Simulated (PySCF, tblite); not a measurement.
# C₇H₄FN: changes of charge

What do calculations give for the changes of charge of C₇H₄FN (`N#Cc1ccc(F)cc1`)?

Computed with tblite 0.8.0 and PySCF 2.14.0 and routines of our own; the level stands in each step. Atoms count from 0.

## 1. The system as given

13 atoms, charge 0, multiplicity 1; geometry from: start built from the parent or by distance geometry.

## 2. Geometry optimisation with GFN2-xTB

Job settings and geometry (Å):

```
{"job": {"kind": "relax", "xc": "GFN2-xTB", "basis": "xTB"}, "charge": 0, "multiplicity": 1}
N      3.617100    -0.776000    -0.483300
C      2.449000    -0.518100    -0.334900
C      1.081500    -0.237600    -0.130800
C      0.109200    -1.205500    -0.026300
C     -1.236400    -0.963300     0.177200
C     -1.667000     0.353000     0.203900
F     -2.983200     0.629400     0.370900
C     -0.708200     1.397500     0.091100
C      0.626600     1.084800    -0.085500
H      0.417600    -2.257700    -0.034900
H     -1.906800    -1.809100     0.249800
H     -1.112100     2.382000     0.129500
H      1.303800     1.921600    -0.162300
```

The run is started by

```console
OMP_NUM_THREADS=1 python redox_run.py task.json out
```

One launch serves the whole session: the jobs run in the order shown.

Output:

```text
step      E/eV     max force
  0    -669.82582    6.229
  1    -668.93823   23.362
  2    -670.06988    2.737
  3    -670.11199    1.273
  4    -670.13736    1.192
  5    -670.15031    1.143
  6    -670.16767    0.231
  7    -670.17074    0.156
  8    -670.17421    0.289
  9    -670.17516    0.151
 10    -670.17562    0.059
 11    -670.17596    0.105
 12    -670.17630    0.116
 13    -670.17645    0.055
 14    -670.17649    0.015
 15    -670.17651    0.025
 16    -670.17653    0.026
 17    -670.17654    0.013
 18    -670.17655    0.012
 19    -670.17656    0.027
 20    -670.17658    0.040
 21    -670.17661    0.038
 22    -670.17663    0.020
 23    -670.17664    0.009
```

Relaxation path: (the energy doesn't fall at every step)

```
step  energy from step 0 (eV)  largest force (eV/Å)
   0                   0.0000                6.2288
   1                   0.8876               23.3623
   2                  -0.2441                2.7367
   3                  -0.2862                1.2733
   4                  -0.3115                1.1920
   5                  -0.3245                1.1433
   6                  -0.3419                0.2314
   7                  -0.3449                0.1557
   8                  -0.3484                0.2894
   9                  -0.3493                0.1515
  10                  -0.3498                0.0589
  11                  -0.3501                0.1049
  12                  -0.3505                0.1163
  13                  -0.3506                0.0548
  14                  -0.3507                0.0150
  15                  -0.3507                0.0246
  16                  -0.3507                0.0263
  17                  -0.3507                0.0131
  18                  -0.3507                0.0120
  19                  -0.3507                0.0272
  20                  -0.3508                0.0400
  21                  -0.3508                0.0381
  22                  -0.3508                0.0200
  23                  -0.3508                0.0086
```

Distances of close pairs at the start and the end, largest changes first:

| bond | before (Å) | after (Å) | change (Å) |
| --- | --- | --- | --- |
| N0–C1 | 1.205 | 1.146 | -0.059 |
| C5–C7 | 1.422 | 1.385 | -0.037 |
| C2–C3 | 1.376 | 1.396 | +0.020 |
| C3–H9 | 1.096 | 1.080 | -0.017 |
| C7–H11 | 1.065 | 1.079 | +0.014 |
| C5–F6 | 1.355 | 1.344 | -0.011 |
| C1–C2 | 1.411 | 1.415 | +0.004 |
| C4–H10 | 1.082 | 1.078 | -0.003 |

The end geometry stands in the next job.

## 3. Infrared spectrum with GFN2-xTB

Job settings and geometry (Å):

```
{"job": {"kind": "ir", "xc": "GFN2-xTB", "basis": "xTB"}, "charge": 0, "multiplicity": 1}
N      3.526388    -0.744245    -0.467376
C      2.415343    -0.506893    -0.317378
C      1.042170    -0.217862    -0.135002
C      0.124882    -1.263005    -0.012134
C     -1.216230    -0.983320     0.159664
C     -1.621882     0.340461     0.206267
F     -2.928023     0.613557     0.369920
C     -0.728027     1.392275     0.088680
C      0.612532     1.109306    -0.083032
H      0.468379    -2.285695    -0.052968
H     -1.947682    -1.769928     0.255538
H     -1.088509     2.407863     0.131424
H      1.331883     1.908460    -0.179061
```

Output:

```text
mode    cm-1     km/mol
  1      96.9      9.16
  2     138.6     10.29
  3     251.7      0.16
  4     371.2      0.03
  5     373.7      3.51
  6     386.2      2.66
  7     443.2      3.69
  8     531.8      3.56
  9     537.6     10.42
 10     617.5      2.79
 11     673.2      5.43
 12     686.7     11.21
 13     818.8     46.01
 14     856.1     24.04
 15     866.4      0.01
 16     910.5      0.38
 17     921.3      0.01
 18    1013.7      8.61
 19    1116.2      1.07
 20    1161.7     30.20
 21    1196.7     15.15
 22    1251.0      1.08
 23    1261.9    151.04
 24    1318.3      0.61
 25    1400.8      0.21
 26    1475.4     46.68
 27    1571.3      6.14
 28    1590.1     86.95
 29    2379.1    207.16
 30    3096.7      7.25
 31    3098.0      5.60
 32    3113.5     10.87
 33    3114.4      5.25
ZPE 231.120  H(298)-E 252.585  G(298)-E 149.553 kJ/mol  S 345.57 J/(mol K)
```

The strongest bands and the atoms that carry them (share of the mass-weighted mode):

| cm⁻¹ | km/mol | atoms |
| --- | --- | --- |
| 819 | 46.0 | H10 18 %, H11 18 %, H12 14 %, H9 14 % |
| 856 | 24.0 | C8 20 %, C3 20 %, F6 14 %, C7 14 % |
| 1162 | 30.2 | H10 30 %, H11 30 %, H9 11 %, H12 11 % |
| 1197 | 15.2 | H9 23 %, H12 23 %, C2 22 %, C5 14 % |
| 1262 | 151.0 | C2 30 %, C5 28 % |
| 1475 | 46.7 | C2 18 %, C5 18 %, C8 10 %, C3 10 % |
| 1590 | 87.0 | C4 21 %, C7 21 %, C8 20 %, C3 20 % |
| 2379 | 207.2 | C1 60 %, N0 39 % |

## 4. Relaxing the molecule at PBE0-D3(BJ)/def2-SVP

Settings changed since step 3:

```diff
@@ -1,2 +1,2 @@
-{"job": {"kind": "ir", "xc": "GFN2-xTB", "basis": "xTB"}, "charge": 0, "multiplicity": 1}
+{"job": {"xc": "PBE0", "basis": "def2-SVP", "d3": "d3bj", "grid": 1, "kind": "geom"}, "charge": 0, "multiplicity": 1}
 N      3.526388    -0.744245    -0.467376
```

Output:

```text
step   0  E = -422.95065679  max force = 0.033703
step   1  E = -422.95227256  max force = 0.003000
step   2  E = -422.95228955  max force = 0.000573
step   3  E = -422.95229321  max force = 0.002038
step   4  E = -422.95230589  max force = 0.001411
step   5  E = -422.95232066  max force = 0.000259
optimisation converged
```

Run time: 46 s. Hardware: 1 thread of AMD EPYC 7R43, shared host; peak memory 0.58 GiB.

Step by step:

| step | energy from step 0 (eV) | largest force component (eV/Å) |
| --- | --- | --- |
| 0 | 0.0000 | 1.7331 |
| 1 | -0.0440 | 0.1543 |
| 2 | -0.0444 | 0.0295 |
| 3 | -0.0445 | 0.1048 |
| 4 | -0.0449 | 0.0726 |
| 5 | -0.0453 | 0.0133 |

Close pairs (by a distance rule), those that changed most:

| bond | before (Å) | after (Å) | change (Å) |
| --- | --- | --- | --- |
| C5–F6 | 1.344 | 1.326 | -0.018 |
| C1–C2 | 1.415 | 1.431 | +0.016 |
| N0–C1 | 1.146 | 1.159 | +0.013 |
| C4–H10 | 1.078 | 1.091 | +0.013 |
| C7–H11 | 1.079 | 1.091 | +0.013 |
| C8–H12 | 1.080 | 1.091 | +0.012 |
| C3–H9 | 1.080 | 1.091 | +0.012 |
| C7–C8 | 1.381 | 1.389 | +0.008 |

The final coordinates are the input of the step that follows.

```csv
at the end point,value
point group (found at 0.08 Å tolerance),C2v
"rotational constants (GHz, main isotopes)","5.643, 0.972, 0.829"
dipole moment (D),3.20
```

## 5. Harmonic vibrations (C₇H₄FN): PBE0-D3(BJ)/def2-SVP

Job settings and geometry (Å):

```
{"job": {"xc": "PBE0", "basis": "def2-SVP", "d3": "d3bj", "grid": 2, "kind": "hessian"}, "charge": 0, "multiplicity": 1}
N      3.603817    -0.518923    -0.475435
C      2.466220    -0.352878    -0.325746
C      1.061559    -0.151494    -0.141144
C      0.202479    -1.255169    -0.022696
C     -1.160783    -1.062375     0.156451
C     -1.655486     0.236406     0.215393
F     -2.957008     0.422552     0.386878
C     -0.823947     1.346024     0.100598
C      0.538954     1.149594    -0.078384
H      0.612132    -2.265361    -0.072425
H     -1.850070    -1.902723     0.251224
H     -1.255759     2.346591     0.153434
H      1.209515     2.005542    -0.170545
```

Output:

```text
coarse grid: 12232 points
cycle   1  E = -422.8199719377  dE =  1.528e+00  |g| = 5.811e-01  |ddm| = 4.693e+00
cycle   2  E = -422.6527744975  dE =  1.672e-01  |g| = 1.061e+00  |ddm| = 1.415e+00
cycle   3  E = -422.8846522469  dE = -2.319e-01  |g| = 2.018e-01  |ddm| = 9.350e-01
cycle   4  E = -422.8929230702  dE = -8.271e-03  |g| = 6.264e-02  |ddm| = 2.062e-01
cycle   5  E = -422.8937006761  dE = -7.776e-04  |g| = 2.043e-02  |ddm| = 6.954e-02
cycle   6  E = -422.8938080799  dE = -1.074e-04  |g| = 5.225e-03  |ddm| = 3.089e-02
cycle   7  E = -422.8938153766  dE = -7.297e-06  |g| = 1.369e-03  |ddm| = 8.199e-03
final grid: 122544 points
cycle   8  E = -422.9523242906  dE = -2.493e-05  |g| = 5.666e-03  |ddm| = 4.252e-02
cycle   9  E = -422.9523200999  dE =  4.191e-06  |g| = 7.468e-03  |ddm| = 1.491e-02
cycle  10  E = -422.9523322298  dE = -1.213e-05  |g| = 1.071e-03  |ddm| = 8.689e-03
cycle  11  E = -422.9523324599  dE = -2.301e-07  |g| = 4.128e-04  |ddm| = 1.438e-03
cycle  12  E = -422.9523324975  dE = -3.763e-08  |g| = 1.491e-04  |ddm| = 4.952e-04
cycle  13  E = -422.9523325018  dE = -4.206e-09  |g| = 4.373e-05  |ddm| = 1.444e-04
cycle  14  E = -422.9523325022  dE = -4.138e-10  |g| = 1.405e-05  |ddm| = 5.160e-05
cycle  15  E = -422.9523325022  dE = -4.559e-11  |g| = 3.183e-06  |ddm| = 2.045e-05
converged SCF energy = -422.9523325022

mode    cm-1
  1     108.0
  2     154.0
  3     275.5
  4     412.5
  5     413.8
  6     423.1
  7     486.7
  8     565.0
  9     577.6
 10     660.0
 11     710.7
 12     739.3
 13     838.3
 14     869.4
 15     870.8
 16     981.4
 17     995.7
 18    1028.2
 19    1112.4
 20    1168.1
 21    1240.1
 22    1300.3
 23    1324.9
 24    1382.6
 25    1466.3
 26    1568.4
 27    1663.7
 28    1703.7
 29    2395.9
 30    3232.4
 31    3234.1
 32    3246.5
 33    3247.1
ZPE 241.625  H(298)-E 262.072  G(298)-E 160.812 kJ/mol  S 339.63 J/(mol K)
```

Run time: 5.2 min. Hardware: 1 thread of AMD EPYC 7R43, shared host; peak memory 2 GiB.

Zero-point energy 241.62 kJ/mol (xTB gave 231.12).

## 6. Single point (C₇H₄FN): wB97X-D3(BJ)/ma-def2-TZVP

Geometry: PBE0-D3(BJ)/def2-SVP.

Settings changed since step 5:

```diff
@@ -1,2 +1,2 @@
-{"job": {"xc": "PBE0", "basis": "def2-SVP", "d3": "d3bj", "grid": 2, "kind": "hessian"}, "charge": 0, "multiplicity": 1}
+{"job": {"kind": "sp", "xc": "wB97X", "basis": "ma-def2-TZVP", "d3": "d3bj", "grid": 2}, "charge": 0, "multiplicity": 1}
 N      3.603817    -0.518923    -0.475435
```

Output:

```text
coarse grid: 12232 points
cycle   1  E = -423.9374488544  dE =  2.022e+00  |g| = 6.944e-01  |ddm| = 3.867e+00
cycle   2  E = -423.8892600792  dE =  4.819e-02  |g| = 9.302e-01  |ddm| = 1.489e+00
cycle   3  E = -424.0489048446  dE = -1.596e-01  |g| = 9.670e-02  |ddm| = 6.742e-01
cycle   4  E = -424.0502204704  dE = -1.316e-03  |g| = 6.672e-02  |ddm| = 1.921e-01
cycle   5  E = -424.0511158151  dE = -8.953e-04  |g| = 1.216e-02  |ddm| = 7.083e-02
cycle   6  E = -424.0511475599  dE = -3.174e-05  |g| = 3.816e-03  |ddm| = 1.973e-02
cycle   7  E = -424.0511509992  dE = -3.439e-06  |g| = 8.441e-04  |ddm| = 6.553e-03
final grid: 122544 points
cycle   8  E = -424.0298665880  dE = -6.349e-05  |g| = 4.210e-03  |ddm| = 1.703e-01
cycle   9  E = -424.0298675795  dE = -9.915e-07  |g| = 3.664e-03  |ddm| = 1.094e-02
cycle  10  E = -424.0298693248  dE = -1.745e-06  |g| = 5.254e-04  |ddm| = 2.196e-03
cycle  11  E = -424.0298693697  dE = -4.495e-08  |g| = 2.365e-04  |ddm| = 1.062e-03
cycle  12  E = -424.0298693826  dE = -1.285e-08  |g| = 7.298e-05  |ddm| = 3.852e-04
cycle  13  E = -424.0298693839  dE = -1.315e-09  |g| = 3.708e-05  |ddm| = 1.032e-04
converged SCF energy = -424.0298693839
```

Wall time 36 s (1 thread of AMD EPYC 7R43, shared host); peak memory 1.5 GiB.

The fields below are evaluated on a grid from the run's orbitals.

Frontier orbitals at wB97X/ma-def2-TZVP, with the share of their density that lies nearest to each atom:

| orbital | energy (eV) | lies on |
| --- | --- | --- |
| HOMO | -9.90 | C2, C5 about 21 % each; N0 15 %; C4, C7 about 8 % each |
| LUMO | 0.32 | C2, C5 about 19 % each; N0 12 %; C1, C3, C8 about 9 % each |

ELF in a plane through or near 13 of the atoms.

Values, 10 rows by 14 columns:
```
0.00 0.00 0.00 0.00 0.00 0.00 0.00 0.00 0.00 0.00 0.00 0.00 0.00 0.00
0.00 0.00 0.00 0.00 0.00 0.01 0.05 0.00 0.02 0.03 0.00 0.00 0.00 0.00
0.00 0.00 0.00 0.00 0.00 0.97 0.99 0.03 0.95 0.99 0.03 0.00 0.00 0.00
0.00 0.00 0.14 0.18 0.07 0.52 0.90 0.73 0.73 0.82 0.01 0.01 0.00 0.00
0.00 0.20 0.84 0.70 0.70 0.31 0.81 0.76 0.54 0.35 0.76 0.35 0.00 0.00
0.00 0.45 0.95 0.17 0.26 0.74 0.38 0.09 0.60 0.24 0.60 0.51 0.01 0.00
0.00 0.03 0.52 0.47 0.43 0.12 0.18 0.92 0.70 0.30 0.22 0.13 0.00 0.00
0.00 0.00 0.00 0.01 0.00 0.97 1.00 0.13 0.98 1.00 0.03 0.00 0.00 0.00
0.00 0.00 0.00 0.00 0.00 0.48 0.77 0.00 0.51 0.72 0.00 0.00 0.00 0.00
0.00 0.00 0.00 0.00 0.00 0.00 0.00 0.00 0.00 0.00 0.00 0.00 0.00 0.00
```
The map spans 12.5 Å across and 9.5 Å up, centred on the molecule. Atoms in the plane (x, y in Å): N0 (-3.7, 0.0), C1 (-2.5, 0.0), C2 (-1.1, 0.0), C3 (-0.4, 1.2), C4 (1.0, 1.2), C5 (1.7, 0.0), F6 (3.0, 0.0), C7 (1.0, -1.2), C8 (-0.4, -1.2), H9 (-0.9, 2.2), H10 (1.6, 2.1), H11 (1.6, -2.1), H12 (-0.9, -2.2).

log10 of the density (e/Å³) in the same plane.

Ten even steps from '0' (-4.0) to '9' (1.8):
```
0000000000000000000000000000
0000000000000000000000000000
0000000001122211222100000000
0000000002333323333210000000
0000001113455544555321000000
0001122223567655676421000000
0012333334567767776433210000
0123445554567978965444321000
0134566666667767776665431000
1235678787787656787897532000
1235678787787656787797542000
0134566666667767776665431000
0123445554567977965444321000
0012333334567767776433210000
0001122224567655676421000000
0000001113455544555321000000
0000000002333323333210000000
0000000001122211222100000000
0000000000000000000000000000
0000000000000000000000000000
```
The map spans 12.5 Å across and 9.5 Å up, centred on the molecule. Atoms in the plane (x, y in Å): N0 (-3.7, 0.0), C1 (-2.5, 0.0), C2 (-1.1, 0.0), C3 (-0.4, 1.2), C4 (1.0, 1.2), C5 (1.7, 0.0), F6 (3.0, 0.0), C7 (1.0, -1.2), C8 (-0.4, -1.2), H9 (-0.9, 2.2), H10 (1.6, 2.1), H11 (1.6, -2.1), H12 (-0.9, -2.2).

On the surface of density 0.002 e/bohr³ the electrostatic potential runs from -1.71 V near N0 to 1.48 V near H10.

## 7. Single point (C7H4FN+ (doublet)): wB97X-D3(BJ)/ma-def2-TZVP

Geometry: PBE0-D3(BJ)/def2-SVP, that of another charge or spin state.

Settings changed since step 6:

```diff
@@ -1,2 +1,2 @@
-{"job": {"kind": "sp", "xc": "wB97X", "basis": "ma-def2-TZVP", "d3": "d3bj", "grid": 2}, "charge": 0, "multiplicity": 1}
+{"job": {"kind": "sp", "xc": "wB97X", "basis": "ma-def2-TZVP", "d3": "d3bj", "grid": 2}, "charge": 1, "multiplicity": 2}
 N      3.603817    -0.518923    -0.475435
```

Output:

```text
final grid: 122544 points
cycle   1  E = -423.6617895994  dE = -2.065e-02  |g| = 1.424e-01  |ddm| = 4.970e-01
cycle   2  E = -423.6644249971  dE = -2.635e-03  |g| = 1.315e-01  |ddm| = 3.000e-01
cycle   3  E = -423.6718437100  dE = -7.419e-03  |g| = 3.792e-02  |ddm| = 1.148e-01
cycle   4  E = -423.6724831484  dE = -6.394e-04  |g| = 9.885e-03  |ddm| = 3.271e-02
cycle   5  E = -423.6726484760  dE = -1.653e-04  |g| = 6.099e-03  |ddm| = 2.022e-02
cycle   6  E = -423.6727195368  dE = -7.106e-05  |g| = 2.954e-03  |ddm| = 1.405e-02
cycle   7  E = -423.6727318493  dE = -1.231e-05  |g| = 1.425e-03  |ddm| = 5.223e-03
cycle   8  E = -423.6727380666  dE = -6.217e-06  |g| = 6.979e-04  |ddm| = 5.098e-03
cycle   9  E = -423.6727404903  dE = -2.424e-06  |g| = 3.726e-04  |ddm| = 2.617e-03
cycle  10  E = -423.6727410520  dE = -5.617e-07  |g| = 2.171e-04  |ddm| = 1.396e-03
cycle  11  E = -423.6727411839  dE = -1.319e-07  |g| = 8.714e-05  |ddm| = 9.407e-04
cycle  12  E = -423.6727412060  dE = -2.211e-08  |g| = 4.498e-05  |ddm| = 3.076e-04
cycle  13  E = -423.6727412097  dE = -3.724e-09  |g| = 3.584e-05  |ddm| = 1.013e-04
converged SCF energy = -423.6727412097
```

It took 53 s on 1 thread of AMD EPYC 7R43, shared host; peak memory 1.7 GiB.

## 8. Optimising the geometry with GFN2-xTB

This step treats C₇H₄FN+ (doublet), labelled `N#C[C]1C=CC(=[F+])C=C1` (the label fixes atoms and charge, not where charge and spin sit).

Job settings and geometry (Å):

```
{"job": {"kind": "relax", "xc": "GFN2-xTB", "basis": "xTB"}, "charge": 1, "multiplicity": 2}
N      3.620100    -0.525000    -0.480700
C      2.455500    -0.344200    -0.348800
C      1.079000    -0.159100    -0.138000
C      0.200000    -1.240500    -0.043300
C     -1.164000    -1.066200     0.167800
C     -1.666500     0.234700     0.206600
F     -2.956600     0.428400     0.375900
C     -0.812500     1.355000     0.105600
C      0.548000     1.142800    -0.079600
H      0.602800    -2.268000    -0.067100
H     -1.857000    -1.906700     0.244400
H     -1.264200     2.339900     0.153300
H      1.198300     2.007900    -0.153900
```

Output:

```text
step      E/eV     max force
  0    -655.44149    4.240
  1    -655.09431   13.790
  2    -655.57518    1.500
  3    -655.59144    0.644
  4    -655.60015    0.601
  5    -655.60781    0.744
  6    -655.61311    0.361
  7    -655.61481    0.105
  8    -655.61576    0.142
  9    -655.61621    0.123
 10    -655.61639    0.041
 11    -655.61650    0.038
 12    -655.61665    0.092
 13    -655.61682    0.101
 14    -655.61699    0.065
 15    -655.61720    0.059
 16    -655.61757    0.167
 17    -655.61812    0.307
 18    -655.61892    0.324
 19    -655.62031    0.127
 20    -655.62087    0.068
 21    -655.62155    0.188
 22    -655.62180    0.118
 23    -655.62202    0.061
 24    -655.62210    0.023
 25    -655.62215    0.039
 26    -655.62226    0.064
 27    -655.62236    0.050
 28    -655.62242    0.021
 29    -655.62246    0.023
 30    -655.62251    0.041
 31    -655.62255    0.038
 32    -655.62259    0.020
 33    -655.62263    0.018
 34    -655.62268    0.041
 35    -655.62274    0.051
 36    -655.62280    0.039
 37    -655.62286    0.027
 38    -655.62292    0.035
 39    -655.62298    0.048
 40    -655.62303    0.038
 41    -655.62305    0.017
 42    -655.62307    0.016
 43    -655.62308    0.025
 44    -655.62310    0.029
 45    -655.62312    0.019
 46    -655.62313    0.009
```

Step by step: (not every step is listed) (the energy doesn't fall at every step)

| step | energy from step 0 (eV) | largest force (eV/Å) |
| --- | --- | --- |
| 0 | 0.0000 | 4.2395 |
| 1 | 0.3472 | 13.7904 |
| 2 | -0.1337 | 1.4999 |
| 3 | -0.1499 | 0.6436 |
| 4 | -0.1587 | 0.6007 |
| 5 | -0.1663 | 0.7438 |
| 6 | -0.1716 | 0.3608 |
| 7 | -0.1733 | 0.1045 |
| 8 | -0.1743 | 0.1425 |
| 11 | -0.1750 | 0.0379 |
| 14 | -0.1755 | 0.0647 |
| 17 | -0.1766 | 0.3073 |
| 20 | -0.1794 | 0.0680 |
| 23 | -0.1805 | 0.0614 |
| 26 | -0.1808 | 0.0643 |
| 29 | -0.1810 | 0.0234 |
| 32 | -0.1811 | 0.0195 |
| 35 | -0.1812 | 0.0510 |
| 38 | -0.1814 | 0.0347 |
| 41 | -0.1816 | 0.0170 |
| 42 | -0.1816 | 0.0156 |
| 43 | -0.1816 | 0.0254 |
| 44 | -0.1816 | 0.0285 |
| 45 | -0.1816 | 0.0189 |
| 46 | -0.1816 | 0.0086 |

Close pairs (by a distance rule), those that changed most:

```
  bond  before (Å)  after (Å)  change (Å)
 N0–C1       1.186      1.146      -0.040
 C3–H9       1.104      1.081      -0.023
 C3–C4       1.391      1.371      -0.020
 C2–C3       1.397      1.416      +0.019
 C7–C8       1.389      1.371      -0.018
 C4–C5       1.395      1.413      +0.018
 C5–F6       1.315      1.304      -0.011
C4–H10       1.092      1.081      -0.011
```

The end geometry stands in the next job.

## 9. Infrared spectrum with GFN2-xTB

Job settings and geometry (Å):

```
{"job": {"kind": "ir", "xc": "GFN2-xTB", "basis": "xTB"}, "charge": 1, "multiplicity": 2}
N      3.543604    -0.509155    -0.501077
C      2.412305    -0.348811    -0.419103
C      1.046623    -0.149945    -0.132941
C      0.201130    -1.276440     0.014765
C     -1.150945    -1.084987     0.137930
C     -1.649931     0.235680     0.187439
F     -2.926133     0.419547     0.382542
C     -0.806793     1.364606     0.086336
C      0.545215     1.170953    -0.034523
H      0.621133    -2.272127    -0.009294
H     -1.838583    -1.916112     0.208432
H     -1.238325     2.355313     0.117948
H      1.223546     2.010236    -0.096306
```

Output:

```text
mode    cm-1     km/mol
  1      81.4      5.33
  2     139.3      7.36
  3     209.6      0.42
  4     306.9     16.66
  5     329.5      0.07
  6     379.3      4.85
  7     389.1      3.21
  8     495.1     18.14
  9     504.8      0.13
 10     522.6      7.98
 11     677.8      9.78
 12     688.9      6.29
 13     717.8      0.00
 14     837.0     89.12
 15     848.5      2.05
 16     913.7      0.13
 17     918.1      0.12
 18     972.8      4.52
 19    1103.0     12.82
 20    1141.8     19.01
 21    1187.9      0.34
 22    1199.4      0.53
 23    1285.2    172.18
 24    1296.1     17.13
 25    1332.1      4.56
 26    1408.2    218.46
 27    1419.7     29.97
 28    1544.1    175.58
 29    2307.9     83.25
 30    3081.1      0.64
 31    3083.9     21.44
 32    3093.4     75.05
 33    3095.2      7.26
ZPE 224.366  H(298)-E 246.975  G(298)-E 138.401 kJ/mol  S 364.16 J/(mol K)
```

The strongest bands and the atoms that carry them (share of the mass-weighted mode):

```
cm⁻¹  km/mol                                  atoms
 837    89.1  H10 16 %, H11 16 %, H12 14 %, H9 14 %
1285   172.2              C5 31 %, C2 23 %, F6 13 %
1408   218.5                       C5 32 %, C2 12 %
1420    30.0     C7 25 %, C4 25 %, C3 20 %, C8 20 %
1544   175.6     C4 25 %, C7 24 %, C3 20 %, C8 20 %
2308    83.2                       C1 59 %, N0 40 %
3084    21.4  H9 27 %, H10 23 %, H12 22 %, H11 21 %
3093    75.0  H11 28 %, H12 25 %, H10 22 %, H9 17 %
```

(Part 1 of 3 ends here.)
